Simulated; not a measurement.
**Al2H5NSe: rigid scan of one bond length**

Wanted for Al2H5NSe: a rigid scan of one bond length. SMILES: [NH2][Al]([AlH2])[SeH].

Program: an electronic-structure code through its Python package. Level of theory: r2SCAN+D3(BJ)/def2-SVP. These are calculated values, not measurements.

### Step 1. The system

Bond lengths: N1–Al2 1.877 Å, Al2–Al3 2.462 Å, Al2–Se4 2.334 Å, N1–H5 1.101 Å, N1–H6 1.041 Å, Al3–H7 1.638 Å, Al3–H8 1.580 Å, Se4–H9 1.546 Å. Angles: N1–Al2–Al3 118.4°, N1–Al2–Se4 122.0°, Al3–Al2–Se4 119.6°, Al2–N1–H5 106.3°, Al2–N1–H6 110.0°, H5–N1–H6 101.1°, Al2–Al3–H7 120.7°, Al2–Al3–H8 122.0°, H7–Al3–H8 117.2°, Al2–Se4–H9 94.4°.

The script reads al2h5nse.xyz:

```xyz
9

N    -0.02770    1.68140   -1.00550
Al   -0.33880    0.13980    0.01830
Al    1.36250   -1.64030   -0.00060
Se   -2.25780   -0.11360    1.32260
H    -0.93830    2.29530   -0.92530
H    -0.03450    1.44330   -2.01850
H     2.74900   -1.46120   -0.85330
H     1.21630   -2.94820    0.87350
H    -1.64210    0.55720    2.57180
```

### Step 2. Script

scan.py reads:

```python
"""Stretching a bond of Al2H5NSe, the rest held rigid."""

import dft as az
import numpy as np

geometry = az.Crystal.molecule_from_extxyz("al2h5nse.xyz")

symbols = [site.symbol for site in geometry.cartesian_sites]
start = np.array([site.position_ang for site in geometry.cartesian_sites])
axis = (start[4] - start[0]) / np.linalg.norm(start[4] - start[0])
moving = [4]
lengths, energies = [0.969, 1.013, 1.057, 1.101, 1.145, 1.189, 1.233, 1.299], []
for length in lengths:
    xyz = start.copy()
    xyz[moving] += (length - np.linalg.norm(start[4] - start[0])) * axis
    point = az.Crystal.molecule()
    for symbol, place in zip(symbols, xyz):
        point = point.atom(symbol, place.tolist())
    setup = (
        point.calculation()
        .basis(gaussian="def2-SVP")
        .functional("r2scan", dispersion="d3bj")
    )
    summary = setup.run().report
    energies.append(summary["free_energy_ev"])
    print(f"r = {length:6.3f} A  E = {energies[-1]:.5f} eV  <S^2> = {abs(summary['mean_field']['state']['spin_squared']):.3f}")

# quartic fit about the minimum
fit = np.polynomial.Polynomial.fit(lengths, np.array(energies) - min(energies), 4).convert()
roots = [r.real for r in fit.deriv().roots() if abs(r.imag) < 1e-9 and fit.deriv(2)(r.real) > 0]
r_e = min(roots, key=lambda r: abs(r - lengths[int(np.argmin(energies))]))
print(f"minimum of the fit at {r_e:.4f} A, force constant {fit.deriv(2)(r_e):.2f} eV/A^2")
```

### Step 3. The calls as engine input

The package turns the script's settings into the engine's input (first run):

```yaml
crystal:
  periodic: [false, false, false]
  atoms:
    - { symbol: "N", position_ang: [-0.0277, 1.6814, -1.0055] }
    - { symbol: Al, position_ang: [-0.3388, 0.1398, 0.0183] }
    - { symbol: Al, position_ang: [1.3625, -1.6403, -0.0006] }
    - { symbol: Se, position_ang: [-2.2578, -0.1136, 1.3226] }
    - { symbol: H, position_ang: [-0.8290292164743187, 2.2216328201115574, -0.9349238928604873] }
    - { symbol: H, position_ang: [-0.0345, 1.4433, -2.0185] }
    - { symbol: H, position_ang: [2.749, -1.4612, -0.8533] }
    - { symbol: H, position_ang: [1.2163, -2.9482, 0.8735] }
    - { symbol: H, position_ang: [-1.6421, 0.5572, 2.5718] }
basis:
  gaussian:
    orbitals: def2-SVP
hamiltonian:
  xc: r2scan
  dispersion: d3bj
```

### Step 4. Launch

Command:

```console
$ python scan.py
```

The program printed:

```text
DeckWarning: the engine holds no damping parameters fitted to this dispersion correction and functional, so the run takes those fitted to r2scan beside the three-body term, which d3bj leaves out (hamiltonian.dispersion, under Limitations)
r =  0.969 A  E = -80099.96866 eV  <S^2> = 0.000
r =  1.013 A  E = -80100.04730 eV  <S^2> = 0.000
r =  1.057 A  E = -80100.03619 eV  <S^2> = 0.000
r =  1.101 A  E = -80099.95759 eV  <S^2> = 0.000
r =  1.145 A  E = -80099.82881 eV  <S^2> = 0.000
r =  1.189 A  E = -80099.66327 eV  <S^2> = 0.000
r =  1.233 A  E = -80099.47146 eV  <S^2> = 0.000
r =  1.299 A  E = -80099.15194 eV  <S^2> = 0.000
minimum of the fit at 1.0286 A, force constant 41.72 eV/A^2
```

(Warnings from the package without file and line.)

Run time: 52 s. Hardware: 1 thread of Arm Neoverse V2, shared host; peak memory 0.24 GiB.

### Step 5. What changed from run to run

The engine's inputs for some of the other runs:

Run 3, against run 1:

```diff
@@ -8 +8 @@
-    - { symbol: H, position_ang: [-0.8290292164743187, 2.2216328201115574, -0.9349238928604873] }
+    - { symbol: H, position_ang: [-0.9018021484141948, 2.270694211411678, -0.928514504389613] }
```

Run 4, against run 1:

```diff
@@ -8 +8 @@
-    - { symbol: H, position_ang: [-0.8290292164743187, 2.2216328201115574, -0.9349238928604873] }
+    - { symbol: H, position_ang: [-0.938188614384133, 2.2952249070617388, -0.9253098101541759] }
```

Run 8, against run 1:

```diff
@@ -8 +8 @@
-    - { symbol: H, position_ang: [-0.8290292164743187, 2.2216328201115574, -0.9349238928604873] }
+    - { symbol: H, position_ang: [-1.1019277112488544, 2.4056130374870106, -0.9108886860947089] }
```

### Step 6. The engine's runs

The 8 runs, in the order started:

```tsv
run	distance (Å)	energy from run 2 (eV)	SCF cycles	CPU time (s)
1	0.97	0.0786	18	6.5
2	1.01	0.0000	18	6.3
3	1.06	0.0111	18	6.4
4	1.10	0.0897	18	6.4
5	1.15	0.2185	18	6.5
6	1.19	0.3840	18	6.5
7	1.23	0.5758	18	6.4
8	1.30	0.8954	19	6.5
```

### Step 7. Outcome

```
                        quantity     value
bond length at the fit's minimum  1.0286 Å
                   runs compared         8
                 range of energy  0.895 eV
      lowest point, distance (Å)      1.01
```

What this shows: The lowest point, at 1.01, lies inside the range. The ends stand 0.0786 and 0.895 eV above it. The distance scanned is the script's pair 0, 4. Reading the output:
- The rest of the molecule is held rigid at a force-field or estimated start geometry, and the basis set is modest; single-reference methods fail as a bond breaks.
- The orbitals are restricted, so S² is zero by construction.
- A dispersion term here runs with damping parameters fitted for another variant or functional.
